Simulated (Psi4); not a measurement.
# UB3LYP/6-31G(d) (spherical functions) run of CH4ClGeO (SMILES [CH3][Ge]([OH])[Cl])

Aim: the vertical ionisation energy of CH4ClGeO at UB3LYP/6-31G* (spherical functions), from 2 runs. 

The calculation is run with Psi4 1.11.

1 further run of the same task is left out (set aside as unsound or not needed). Runs told in other sessions of the task aren't counted.

## (1) The molecule

CH4ClGeO: 8 atoms, total charge 0, spin state doublet. As SMILES, `[CH3][Ge]([OH])[Cl]`. The shape is that of a PBE0-D4/def2-TZVP optimisation. This is one conformer, not always the lowest.

Bond lengths: C1–Ge2 1.958 Å, Ge2–O3 1.780 Å, Ge2–Cl4 2.184 Å, C1–H5 1.090 Å, C1–H6 1.092 Å, C1–H7 1.089 Å, O3–H8 0.961 Å. Angles: C1–Ge2–O3 104.8°, C1–Ge2–Cl4 109.0°, O3–Ge2–Cl4 106.9°, Ge2–C1–H5 109.2°, Ge2–C1–H6 107.2°, Ge2–C1–H7 109.9°, Ge2–O3–H8 113.2°, H5–C1–H6 110.0°, H5–C1–H7 110.2°, H6–C1–H7 110.2°.

## (2) Energy and forces at UB3LYP/6-31G(d) (spherical functions)

File input.json:

```json
{
 "schema_name": "qcschema_input",
 "schema_version": 1,
 "molecule": {
  "schema_name": "qcschema_molecule",
  "schema_version": 2,
  "symbols": ["C", "Ge", "O", "Cl", "H", "H", "H", "H"],
  "geometry": [0.13228083, 2.33400074, -0.08673843, -1.25005383, -1.04596341, 0.51532831, 1.35039829, -2.84328193, 1.66295899, -2.35667745, -2.70627678, -3.09801701, 0.79274011, 3.12258345, 1.69716303, 1.71379262, 2.12140655, -1.39386199, -1.31298171, 3.54550416, -0.90876929, 1.10473389, -4.63587613, 1.50630069],
  "molecular_charge": 0,
  "molecular_multiplicity": 2,
  "fix_symmetry": "c1"
 },
 "driver": "gradient",
 "model": {
  "method": "b3lyp",
  "basis": "6-31G*"
 },
 "keywords": {
  "reference": "uks",
  "puream": true,
  "e_convergence": 1e-09,
  "d_convergence": 1e-08,
  "scf_type": "pk",
  "dft_radial_points": 99,
  "dft_spherical_points": 590,
  "maxiter": 100,
  "scf_properties": ["QUADRUPOLE", "MULLIKEN_CHARGES", "WIBERG_LOWDIN_INDICES"]
 }
}
```

The run is started by

```sh
$ psi4 --qcschema input.json -n 1 --memory 2200MB
```

stdout:

```text
[...]
  Running in c1 symmetry.
[...]
  Nuclear repulsion =  363.285753823170523
[...]
  Multiplicity = 2
[...]
  Nalpha       = 34
  Nbeta        = 33
[...]
    Number of basis functions: 86
[...]
   @UKS iter   1: -2651.19012624867173   -2.16146e+00   3.21626e-02 ADIIS/DIIS
[...]
   @UKS iter  14: -2652.72799413508756   -5.45697e-12   6.66402e-09 DIIS
[...]
   @S^2 Observed:                7.521992655E-01
[...]
    Orbital Energies [Eh]
    ---------------------
    Alpha Occupied:
       1A   -398.762609     2A   -101.507646     3A    -49.837336
       4A    -44.361918     5A    -44.361081     6A    -44.360214
       7A    -19.157459     8A    -10.194426     9A     -9.440696
      10A     -7.201746    11A     -7.195458    12A     -7.194981
      13A     -6.269888    14A     -4.442185    15A     -4.440290
      16A     -4.437436    17A     -1.249068    18A     -1.245199
      19A     -1.243157    20A     -1.241820    21A     -1.240697
      22A     -0.998552    23A     -0.808267    24A     -0.720961
      25A     -0.549824    26A     -0.462791    27A     -0.432577
      28A     -0.424350    29A     -0.375508    30A     -0.358209
      31A     -0.345694    32A     -0.316455    33A     -0.309633
      34A     -0.217755
[...]
  @UKS Final Energy: -2652.72799413508756
   => Energetics <=
    Nuclear Repulsion Energy =            363.2857538231705234
    One-Electron Energy =               -4411.0748820529606746
    Two-Electron Energy =                1494.0177952276844735
    DFT Exchange-Correlation Energy =     -98.9566611329819636
    Empirical Dispersion Energy =           0.0000000000000000
    VV10 Nonlocal Energy =                  0.0000000000000000
    Total Energy =                      -2652.7279941350875561
  UHF NO Occupations:
  HONO-2 :   32  A 1.9997330
  HONO-1 :   33  A 1.9993807
[...]
 Multipole Moments:
 ------------------------------------------------------------------------------------
     Multipole            Electronic (a.u.)      Nuclear  (a.u.)        Total (a.u.)
 ------------------------------------------------------------------------------------
 L = 1.  Multiply by 2.5417464519 to convert [e a0] to [Debye]
 Dipole X            :         -4.7372993            4.8220520            0.0847528
 Dipole Y            :         -3.6372898            4.0071201            0.3698303
 Dipole Z            :          2.1538267           -1.6786892            0.4751375
 Magnitude           :                                                    0.6080404
 L = 2.  Multiply by 1.3450342976 to convert [e a0^2] to [Debye ang]
 Quadrupole XX       :       -133.7809579          100.6211679          -33.1597900
 Quadrupole XY       :        -35.6040472           34.9972577           -0.6067895
[...]
  Mulliken Charges: (a.u.)
   Center  Symbol    Alpha    Beta     Spin     Total
       1     C     3.34948  3.19307  0.15642 -0.54255
       2    GE    16.10828 15.47075  0.63753  0.42097
       3     O     4.38573  4.26592  0.11980 -0.65165
       4    CL     8.65997  8.56817  0.09180 -0.22814
       5     H     0.40199  0.40884 -0.00686  0.18917
       6     H     0.40753  0.39417  0.01336  0.19830
       7     H     0.40264  0.40946 -0.00682  0.18790
       8     H     0.28439  0.28961 -0.00522  0.42600
   Total alpha = 34.00000, Total beta = 33.00000, Total charge =  0.00000
[...]
  -Total Gradient:
     Atom            X                  Y                   Z
    ------   -----------------  -----------------  -----------------
       1       -0.003150456583    -0.005097505279     0.001742264457
       2        0.009686872336    -0.002404535940    -0.009068972753
       3       -0.011520979242    -0.004072899121    -0.005049936712
       4        0.003377197091     0.004623583121     0.011357542171
       5       -0.000576485815    -0.000748839248    -0.001742635490
       6       -0.001406983978    -0.000319734461     0.001086909377
       7        0.001458081885    -0.001221618777     0.000734673240
       8        0.002140927409     0.009253170969     0.000943594615
[...]
```

The result, in JSON:

```text
{
 "driver": "gradient",
 "model": {
  "method": "b3lyp",
  "basis": "6-31G*"
 },
 "success": true,
 "return_result": [-0.003150456583105709, -0.005097505279077111, 0.0017422644565869248, 0.009686872335571098, -0.0024045359404688254, -0.009068972752854357, -0.011520979242003543, -0.004072899120525386, -0.005049936711772479, 0.003377197090878435, 0.004623583121385166, 0.01135754217094355, -0.0005764858149691979, -0.000748839247704261, -0.001742635490184885, -0.001406983978053028, -0.0003197344610023842, 0.0010869093774984184, 0.0014580818853663358, -0.001221618777213468, 0.0007346732399885619, 0.0021409274086178313, 0.009253170969153901, 0.0009435946152427793],
 "properties": {
  "calcinfo_nbasis": 86,
  "calcinfo_nmo": 86,
  "calcinfo_nalpha": 34,
  "calcinfo_nbeta": 33,
  "calcinfo_natom": 8,
  "nuclear_repulsion_energy": 363.2857538231705,
  "return_energy": -2652.7279941350876,
  "return_gradient": [-0.003150456583105709, -0.005097505279077111, 0.0017422644565869248, 0.009686872335571098, -0.0024045359404688254, -0.009068972752854357, -0.011520979242003543, -0.004072899120525386, -0.005049936711772479, 0.003377197090878435, 0.004623583121385166, 0.01135754217094355, -0.0005764858149691979, -0.000748839247704261, -0.001742635490184885, -0.001406983978053028, -0.0003197344610023842, 0.0010869093774984184, 0.0014580818853663358, -0.001221618777213468, 0.0007346732399885619, 0.0021409274086178313, 0.009253170969153901, 0.0009435946152427793],
  "scf_one_electron_energy": -4411.074882052961,
  "scf_two_electron_energy": 1494.0177952276845,
  "scf_xc_energy": -98.95666113298196,
  "scf_dipole_moment": [0.08475278602877978, 0.36983032737607946, 0.4751374983002994],
  "scf_total_energy": -2652.7279941350876,
  "scf_total_gradient": [-0.003150456583105709, -0.005097505279077111, 0.0017422644565869248, 0.009686872335571098, -0.0024045359404688254, -0.009068972752854357, -0.011520979242003543, -0.004072899120525386, -0.005049936711772479, 0.003377197090878435, 0.004623583121385166, 0.01135754217094355, -0.0005764858149691979, -0.000748839247704261, -0.001742635490184885, -0.001406983978053028, -0.0003197344610023842, 0.0010869093774984184, 0.0014580818853663358, -0.001221618777213468, 0.0007346732399885619, 0.0021409274086178313, 0.009253170969153901, 0.0009435946152427793],
  "scf_iterations": 14
 }
}
```

It took 23 s on 1 thread of Intel Xeon 6975P-C (Granite Rapids), shared host; peak memory 1.2 GiB.

## (3) The singlet cation: the energy at B3LYP/6-31G(d) (spherical functions)

File job.in:

```
memory 2.2 GB

molecule molecule1 {
  1 1
  C
  Ge 1 r2
  O 2 r3 1 a3
  Cl 2 r4 3 a4 1 d4
  H 1 r5 2 a5 3 d5
  H 1 r6 5 a6 2 d6
  H 1 r7 5 a7 6 d7
  H 3 r8 2 a8 1 d8

  r2 = 1.958491
  r3 = 1.779622
  a3 = 104.76059
  r4 = 2.18426
  a4 = 106.92189
  d4 = 115.56571
  r5 = 1.089691
  a5 = 109.18388
  d5 = -62.43092
  r6 = 1.091562
  a6 = 110.03044
  d6 = -117.36541
  r7 = 1.088647
  a7 = 110.24031
  d7 = -121.80775
  r8 = 0.961049
  a8 = 113.17139
  d8 = -160.4348
  symmetry c1
}

set globals {
  reference rks
  puream true
  e_convergence 1e-09
  d_convergence 1e-08
  scf_type pk
  dft_radial_points 99
  dft_spherical_points 590
}

e_tot, wfn = energy("b3lyp/6-31G*", return_wfn=True)
oeprop(wfn, "MAYER_INDICES", "QUADRUPOLE", "LOWDIN_CHARGES")
```

The run is started by

```sh
$ psi4 job.in job.out -n 1
```

job.out:

```text
[...]
  Running in c1 symmetry.
[...]
  Nuclear repulsion =  363.285780138025075
[...]
  Multiplicity = 1
[...]
  Nalpha       = 33
  Nbeta        = 33
[...]
    Number of basis functions: 86
[...]
   @RKS iter   1: -2650.96426055923575   -1.93559e+00   3.18488e-02 ADIIS/DIIS
[...]
   @RKS iter  13: -2652.42183870816552   -9.09495e-12   9.93094e-09 DIIS
[...]
    Orbital Energies [Eh]
    ---------------------
    Doubly Occupied:
       1A   -399.041409     2A   -101.744947     3A    -50.114563
       4A    -44.640223     5A    -44.637972     6A    -44.637046
       7A    -19.402732     8A    -10.422576     9A     -9.675910
      10A     -7.438110    11A     -7.430401    12A     -7.428950
      13A     -6.545758    14A     -4.720350    15A     -4.714947
      16A     -4.711950    17A     -1.523163    18A     -1.521190
      19A     -1.519326    20A     -1.515913    21A     -1.514253
      22A     -1.230179    23A     -1.032333    24A     -0.935806
      25A     -0.779143    26A     -0.688415    27A     -0.642938
      28A     -0.633466    29A     -0.598086    30A     -0.579095
      31A     -0.566968    32A     -0.532885    33A     -0.526845
[...]
  @RKS Final Energy: -2652.42183870816552
   => Energetics <=
    Nuclear Repulsion Energy =            363.2857801380250748
    One-Electron Energy =               -4394.4294397944577213
    Two-Electron Energy =                1477.3884985329555093
    DFT Exchange-Correlation Energy =     -98.6666775846885002
    Empirical Dispersion Energy =           0.0000000000000000
    VV10 Nonlocal Energy =                  0.0000000000000000
    Total Energy =                      -2652.4218387081655237
[...]
 Multipole Moments:
 ------------------------------------------------------------------------------------
     Multipole            Electronic (a.u.)      Nuclear  (a.u.)        Total (a.u.)
 ------------------------------------------------------------------------------------
 L = 1.  Multiply by 2.5417464519 to convert [e a0] to [Debye]
 Dipole X            :          2.4857259           -1.6435446            0.8421813
 Dipole Y            :          2.5642621           -2.5595423            0.0047198
 Dipole Z            :          5.2482353           -5.7336452           -0.4854099
 Magnitude           :                                                    0.9720671
 L = 2.  Multiply by 1.3450342976 to convert [e a0^2] to [Debye ang]
 Quadrupole XX       :       -191.6914076          165.9564712          -25.7349365
 Quadrupole XY       :         97.8220826          -96.8641791            0.9579035
[...]
```

Wall time 11 s (1 thread of Intel Xeon 6975P-C (Granite Rapids), shared host); peak memory 1.2 GiB.

## (4) What came out

At UB3LYP/6-31G* (spherical functions):

```
                                            quantity           value
                      doublet CH4ClGeO: total energy  -2652.72799 Eh
                     doublet CH4ClGeO: dipole moment          1.55 D
doublet CH4ClGeO: HOMO energy (highest over α and β)        -5.93 eV
 doublet CH4ClGeO: LUMO energy (lowest over α and β)        -3.36 eV
                              doublet CH4ClGeO: ⟨S²⟩           0.752
          doublet CH4ClGeO: largest force on an atom      0.693 eV/Å
                        singlet cation: total energy  -2652.42184 Eh
                         singlet cation: HOMO energy       -14.34 eV
                         singlet cation: LUMO energy       -10.69 eV
                       singlet cation: HOMO–LUMO gap         3.65 eV
  vertical ionisation energy (to the singlet cation)        8.331 eV
```

What this shows: The vertical ionisation energy comes to 8.33 eV (192 kcal/mol). The largest force (doublet CH4ClGeO) is 0.69 eV/Å: the shape isn't a stationary point for this species at this level. Mulliken charges (doublet CH4ClGeO) run from -0.65 on O3 to +0.43 on H8.
